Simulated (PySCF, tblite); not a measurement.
**C2H11BrSi3: geometry, infrared bands and NMR shifts**

What infrared bands and NMR shifts should C2H11BrSi3 (`C[Si@H]([SiH3])C[SiH2]Br`) show?

The runs use tblite 0.8.0 and PySCF 2.14.0, with density-fitted response routines of our own; the level of theory stands in each step. All values are computed, except where a source is named. Atoms are numbered from 0 throughout.

### 1 Starting geometry

17 atoms, charge 0, multiplicity 1; geometry from: force field or distance geometry start.

Bonds of the start (Å): C0–Si1 1.84, Si1–Si2 2.24, Si1–C3 1.84, C3–Si4 1.85, Si4–Br5 2.27, C0–H6 1.13, C0–H7 1.10, C0–H8 1.12, Si1–H9 1.46, Si2–H10 1.47, Si2–H11 1.47, Si2–H12 1.47, C3–H13 1.13, C3–H14 1.10, Si4–H15 1.48, Si4–H16 1.46.

### 2 Geometry optimisation with GFN2-xTB

The job: settings as JSON, then the geometry in Å.

```
{"job": {"kind": "relax", "xc": "GFN2-xTB", "basis": "xTB"}, "charge": 0, "multiplicity": 1}
C     -0.226700     1.725600     0.660700
Si    -0.588100     0.370300    -0.537200
Si    -2.442600    -0.743700     0.057800
C      0.735600    -0.899300    -0.693100
Si     2.294900    -0.553500     0.233900
Br     3.602900     0.908100    -0.908600
H     -1.181100     2.238100     0.975400
H      0.277300     1.423300     1.588500
H      0.356400     2.524700     0.143400
H     -0.813100     0.942300    -1.858400
H     -3.420900    -0.702000    -1.042500
H     -3.005400    -0.148800     1.282000
H     -2.101900    -2.156100     0.301700
H      0.358300    -1.903100    -0.338100
H      0.973100    -1.032800    -1.758600
H      3.064900    -1.817300     0.258800
H      2.109400    -0.163800     1.624300
```

Run with:

```sh
> OMP_NUM_THREADS=1 python probes_run.py task.json out
```

The driver reads the jobs from task.json and runs them one after another.

Output:

```text
step      E/eV     max force
  0    -521.64806    2.229
  1    -521.81736    0.704
  2    -521.86841    0.437
  3    -521.90661    0.557
  4    -521.95256    0.560
  5    -521.98701    0.445
  6    -522.01302    0.309
  7    -522.02739    0.222
  8    -522.03669    0.190
  9    -522.04473    0.230
 10    -522.05307    0.213
 11    -522.05911    0.146
 12    -522.06186    0.119
 13    -522.06317    0.097
 14    -522.06445    0.100
 15    -522.06599    0.112
 16    -522.06774    0.132
 17    -522.06942    0.127
 18    -522.07086    0.097
 19    -522.07217    0.104
 20    -522.07357    0.119
 21    -522.07503    0.147
 22    -522.07626    0.119
 23    -522.07722    0.073
 24    -522.07812    0.091
 25    -522.07924    0.117
 26    -522.08080    0.152
 27    -522.08282    0.140
 28    -522.08502    0.103
 29    -522.08696    0.095
 30    -522.08863    0.099
 31    -522.09033    0.106
 32    -522.09213    0.116
 33    -522.09387    0.125
 34    -522.09566    0.110
 35    -522.09771    0.113
 36    -522.09977    0.099
 37    -522.10158    0.078
 38    -522.10292    0.063
 39    -522.10379    0.060
 40    -522.10448    0.062
 41    -522.10511    0.058
 42    -522.10569    0.062
 43    -522.10618    0.071
 44    -522.10644    0.068
 45    -522.10699    0.046
 46    -522.10759    0.047
 47    -522.10795    0.045
 48    -522.10838    0.056
 49    -522.10880    0.058
 50    -522.10936    0.074
 51    -522.10978    0.051
 52    -522.11002    0.030
 53    -522.11016    0.029
 54    -522.11032    0.051
 55    -522.11056    0.066
 56    -522.11086    0.057
 57    -522.11113    0.049
 58    -522.11133    0.040
 59    -522.11151    0.042
 60    -522.11168    0.044
 61    -522.11181    0.029
 62    -522.11188    0.022
 63    -522.11193    0.019
 64    -522.11199    0.025
 65    -522.11210    0.032
 66    -522.11225    0.037
 67    -522.11239    0.033
 68    -522.11249    0.023
 69    -522.11257    0.023
 70    -522.11267    0.030
 71    -522.11279    0.039
 72    -522.11289    0.031
 73    -522.11296    0.018
 74    -522.11303    0.020
 75    -522.11311    0.025
 76    -522.11321    0.031
 77    -522.11331    0.021
 78    -522.11337    0.024
 79    -522.11343    0.026
 80    -522.11352    0.038
 81    -522.11367    0.051
 82    -522.11383    0.044
 83    -522.11397    0.031
 84    -522.11408    0.028
 85    -522.11424    0.039
 86    -522.11455    0.075
 87    -522.11510    0.106
 88    -522.11584    0.106
 89    -522.11654    0.059
 90    -522.11702    0.058
 91    -522.11739    0.057
 92    -522.11775    0.097
 93    -522.11868    0.113
 94    -522.11973    0.092
 95    -522.12103    0.111
 96    -522.12131    0.095
 97    -522.12208    0.090
 98    -522.12284    0.072
 99    -522.12382    0.088
100    -522.12539    0.078
101    -522.12638    0.096
102    -522.12830    0.115
103    -522.13133    0.107
104    -522.13550    0.142
105    -522.12934    0.309
106    -522.13837    0.179
107    -522.13984    0.087
108    -522.14316    0.085
109    -522.14464    0.070
110    -522.14588    0.051
111    -522.14660    0.048
112    -522.14701    0.038
113    -522.14719    0.032
114    -522.14744    0.036
115    -522.14784    0.049
116    -522.14832    0.060
117    -522.14880    0.059
118    -522.14916    0.046
119    -522.14943    0.037
120    -522.14967    0.048
121    -522.14991    0.044
122    -522.15011    0.033
123    -522.15026    0.026
124    -522.15042    0.027
125    -522.15064    0.044
126    -522.15093    0.054
127    -522.15123    0.041
128    -522.15140    0.022
129    -522.15149    0.022
130    -522.15156    0.020
131    -522.15166    0.021
132    -522.15180    0.026
133    -522.15195    0.038
134    -522.15209    0.036
135    -522.15222    0.019
136    -522.15233    0.019
137    -522.15240    0.016
138    -522.15244    0.016
139    -522.15246    0.009
```

Relaxation path: (not every step is listed)

```csv
step,energy from step 0 (eV),largest force (eV/Å)
0,0.0000,2.2294
1,-0.1693,0.7044
2,-0.2204,0.4368
3,-0.2586,0.5566
4,-0.3045,0.5602
5,-0.3390,0.4449
6,-0.3650,0.3091
7,-0.3793,0.2223
8,-0.3886,0.1904
20,-0.4255,0.1188
32,-0.4441,0.1162
44,-0.4584,0.0677
56,-0.4628,0.0573
68,-0.4644,0.0231
80,-0.4655,0.0383
92,-0.4697,0.0966
104,-0.4874,0.1418
116,-0.5003,0.0604
128,-0.5033,0.0224
134,-0.5040,0.0357
135,-0.5042,0.0193
136,-0.5043,0.0192
137,-0.5043,0.0158
138,-0.5044,0.0159
139,-0.5044,0.0091
```

Close pairs (by a distance rule), those that changed most:

```csv
bond,before (Å),after (Å),change (Å)
Si1–C3,1.841,1.926,+0.086
Si1–Si2,2.244,2.317,+0.073
C0–Si1,1.845,1.906,+0.061
Si4–Br5,2.270,2.224,-0.046
C0–H6,1.128,1.086,-0.042
C3–Si4,1.847,1.887,+0.040
C3–H13,1.130,1.091,-0.038
C0–H8,1.116,1.087,-0.029
```

The next job starts from the end point, and lists it.

### 3 Harmonic vibrations with GFN2-xTB

The job: settings as JSON, then the geometry in Å.

```
{"job": {"kind": "ir", "xc": "GFN2-xTB", "basis": "xTB"}, "charge": 0, "multiplicity": 1}
C     -0.252757     1.622484     0.924129
Si    -0.583704     0.322364    -0.429239
Si    -2.669233    -0.668484    -0.240029
C      0.769190    -1.039195    -0.264718
Si     2.560489    -0.483764    -0.057445
Br     3.033201     1.043286    -1.603124
H     -1.053028     2.355940     0.958495
H     -0.185536     1.169183     1.910280
H      0.672461     2.163974     0.744944
H     -0.350279     0.977584    -1.729276
H     -3.471622    -0.513028    -1.454047
H     -3.453640    -0.104881     0.862593
H     -2.579390    -2.111606     0.015036
H      0.524465    -1.676505     0.586851
H      0.700186    -1.681556    -1.144834
H      3.526267    -1.548829    -0.302463
H      2.805931     0.185063     1.212937
```

Output:

```text
mode    cm-1     km/mol
  1     -10.5      0.07
  2      22.0      2.66
  3      49.5      3.94
  4      90.6      0.52
  5      99.2      1.68
  6     130.4      1.43
  7     151.9      6.97
  8     184.5      8.75
  9     222.5      2.46
 10     400.4      1.99
 11     431.1     38.10
 12     435.9      3.80
 13     444.5     50.91
 14     475.6     29.79
 15     590.6     23.77
 16     600.3     71.55
 17     622.3    220.58
 18     641.0     54.94
 19     681.6     48.63
 20     739.6    544.18
 21     749.9    246.42
 22     779.1    709.96
 23     791.1    184.92
 24     803.8     33.14
 25     807.9     74.37
 26     815.8    150.83
 27     827.0     82.42
 28     832.0    183.25
 29    1026.8     12.30
 30    1142.6    101.31
 31    1374.0     14.65
 32    1457.2      0.68
 33    1484.4      0.64
 34    1492.6      1.96
 35    2161.1    181.49
 36    2210.9    322.67
 37    2231.8    312.83
 38    2251.8    290.46
 39    2299.3    338.75
 40    2324.6    185.61
 41    2953.2     40.92
 42    2966.9      8.68
 43    3021.5     21.01
 44    3027.9     35.67
 45    3041.2     16.68
```

Which atoms move in the most intense modes:

```
cm⁻¹  km/mol                                   atoms
 622   220.6                       H9 61 %, H16 12 %
 740   544.2             H16 27 %, H15 25 %, C3 11 %
 750   246.4                       Si1 29 %, C0 29 %
 779   710.0  H15 18 %, H16 17 %, H12 15 %, H11 15 %
2211   322.7                                H12 95 %
2232   312.8                                H11 95 %
2252   290.5                                H10 96 %
2299   338.8                      H15 81 %, H16 15 %
```

### 4 Shielding tensors: PBE0/pcSseg-1

The job, as its differences from that of step 3:

```diff
@@ -1,2 +1,2 @@
-{"job": {"kind": "ir", "xc": "GFN2-xTB", "basis": "xTB"}, "charge": 0, "multiplicity": 1}
+{"job": {"kind": "nmr", "xc": "PBE0", "basis": "pcSseg-1"}, "charge": 0, "multiplicity": 1}
 C     -0.252757     1.622484     0.924129
```

Level: GIAO PBE0/pcSseg-1 NMR shielding, non-relativistic, gas phase.

Output:

```text
coarse grid: 64120 points
cycle   1  E = -3524.3823404012  dE = -1.120e+00  |g| = 7.949e-01  |ddm| = 3.700e+00
cycle   2  E = -3524.3732778694  dE =  9.063e-03  |g| = 5.648e-01  |ddm| = 7.987e-01
cycle   3  E = -3524.4322375182  dE = -5.896e-02  |g| = 1.659e-01  |ddm| = 5.649e-01
cycle   4  E = -3524.4393424999  dE = -7.105e-03  |g| = 2.902e-02  |ddm| = 1.717e-01
cycle   5  E = -3524.4395123322  dE = -1.698e-04  |g| = 8.597e-03  |ddm| = 3.890e-02
cycle   6  E = -3524.4395325024  dE = -2.017e-05  |g| = 1.555e-03  |ddm| = 1.009e-02
cycle   7  E = -3524.4395329570  dE = -4.547e-07  |g| = 4.445e-04  |ddm| = 1.990e-03
final grid: 130360 points
cycle   8  E = -3524.4395493861  dE = -1.211e-07  |g| = 4.926e-04  |ddm| = 2.616e-03
cycle   9  E = -3524.4395493610  dE =  2.504e-08  |g| = 5.833e-04  |ddm| = 1.055e-03
cycle  10  E = -3524.4395494495  dE = -8.849e-08  |g| = 5.007e-05  |ddm| = 5.597e-04
cycle  11  E = -3524.4395494501  dE = -6.103e-10  |g| = 6.366e-06  |ddm| = 5.838e-05
converged SCF energy = -3524.4395494501

GIAO shielding tensors (ppm)
atom      isotropic    diamagn.    paramagn.     s11        s22        s33       span
  0 C      191.270     254.414     -63.144    188.569    191.586    193.654      5.086
  1 Si     399.046     881.497    -482.452    365.548    402.986    428.604     63.056
  2 Si     463.041     880.627    -417.586    441.274    462.568    485.282     44.009
  3 C      185.947     259.440     -73.493    178.993    182.560    196.288     17.295
  4 Si     362.847     877.474    -514.627    300.900    380.545    407.096    106.195
  5 Br    2787.086    3125.728    -338.642   2683.887   2783.751   2893.621    209.734
  6 H       31.587      30.576       1.011     26.511     28.471     39.780     13.269
  7 H       31.625      32.475      -0.850     27.891     28.842     38.141     10.250
  8 H       30.934      31.731      -0.797     24.690     30.611     37.500     12.810
  9 H       26.998      30.576      -3.578     22.825     27.503     30.665      7.841
 10 H       28.204      28.912      -0.709     24.639     25.716     34.256      9.618
 11 H       28.334      29.220      -0.886     24.545     26.559     33.896      9.351
 12 H       28.389      29.428      -1.039     24.512     27.116     33.540      9.028
 13 H       31.889      33.553      -1.664     26.268     29.970     39.430     13.162
 14 H       31.347      32.183      -0.835     26.262     29.599     38.181     11.919
 15 H       26.178      27.013      -0.835     20.738     24.823     32.972     12.234
 16 H       26.397      28.581      -2.184     22.570     24.727     31.894      9.324
```

Run time: 91 s. Hardware: 1 thread of Intel Xeon at 2.50GHz, shared host; peak memory 0.86 GiB.

Shifts follow as δ = σ(reference) − σ, with reference shieldings (ppm) from runs at the same level and on the same kind of geometry: ¹H TMS 31.72, ¹³C TMS 186.9, ²⁹Si TMS 349.2, ⁷⁹Br HBr 2622. The references are single molecules in the gas phase. Atoms listed in one row are averaged.

```
        atoms                               environment  σ (ppm)  δ (ppm)  δ scaled to CDCl3
           C3                    sp3 CH2 bonded to 2 Si    185.9      1.0               -1.0
           C0                methyl carbon bonded to Si    191.3     -4.3               -6.2
          H15     hydrogen on a silicon bonded to C, Br    26.18     5.54                  –
          H16     hydrogen on a silicon bonded to C, Br    26.40     5.32                  –
           H9   hydrogen on a silicon bonded to 2 C, Si    27.00     4.72                  –
H10, H11, H12        hydrogen on a silicon bonded to Si    28.31     3.41                  –
          H14     hydrogen on an sp3 CH2 bonded to 2 Si    31.35     0.37               0.45
   H6, H7, H8  hydrogen on a methyl carbon bonded to Si    31.38     0.34               0.42
          H13     hydrogen on an sp3 CH2 bonded to 2 Si    31.89    -0.17              -0.06
          Si4              silicon bonded to C, Br, 2 H    362.8    -13.7                  –
          Si1              silicon bonded to 2 C, Si, H    399.0    -49.9                  –
          Si2                 silicon bonded to Si, 3 H    463.0   -113.9                  –
          Br5                      bromine bonded to Si     2787     -165                  –
```

The scaled column applies a straight-line fit of computed shieldings to shifts measured in CDCl3, with any fitted terms for Cl, Br or S neighbours (root-mean-square error 0.16 ppm for H, 1.9 ppm for C).

The run also stored atomic charges by several schemes (e):

```csv
atoms,Mulliken,IAO,Hirshfeld,ESP fit
C0,-0.62,-0.70,-0.21,-0.45
Si1,0.46,0.63,0.28,0.41
Si2,0.19,0.27,0.21,0.16
C3,-0.86,-0.82,-0.25,-0.23
Si4,0.72,0.74,0.34,0.22
Br5,-0.39,-0.28,-0.12,-0.18
```

Mayer bond orders: C0–Si1 0.96, Si1–Si2 0.91, Si1–C3 0.86, C3–Si4 0.94, Si4–Br5 0.90.

### 5 What came out

| quantity | value |
| --- | --- |
| strongest single infrared mode (GFN2-xTB) | 779 cm⁻¹, 710 km/mol |
| zero-point energy (GFN2-xTB) | 71.3 kcal/mol |
| ¹³C shifts against TMS (PBE0/pcSseg-1) | 1.0, -4.3 ppm |
| ¹H shifts against TMS (PBE0/pcSseg-1, means over atoms taken as alike) | 5.54, 5.32, 4.72, 3.41, 0.37, 0.34, -0.17 ppm |
| ²⁹Si shifts against TMS (PBE0/pcSseg-1) | -13.7, -49.9, -113.9 ppm |
| ⁷⁹Br shifts against HBr (PBE0/pcSseg-1) | -165 ppm |

In words: The optimisation took 139 steps and gained 0.504 eV; among the close pairs (by a distance rule), Si1–C3 changed most, from 1.841 to 1.926 Å. The lowest mode is slightly imaginary (10i cm⁻¹), a soft motion within the noise of the Hessian, so the minimum is not strictly shown. The strongest single mode, at 779 cm⁻¹, has its largest shares on H15, H16, H12 and H11 (the list is cut at 4 atoms). GFN2-xTB is a fitted tight-binding method: band positions and strengths are rough. Its intensities can rank the bands wrongly. At PBE0/pcSseg-1: The largest span, 210 ppm, is at Br5, where the paramagnetic term is -339 ppm. Spin-orbit coupling is left out, which matters for shieldings and couplings at and beside the heavy atoms.
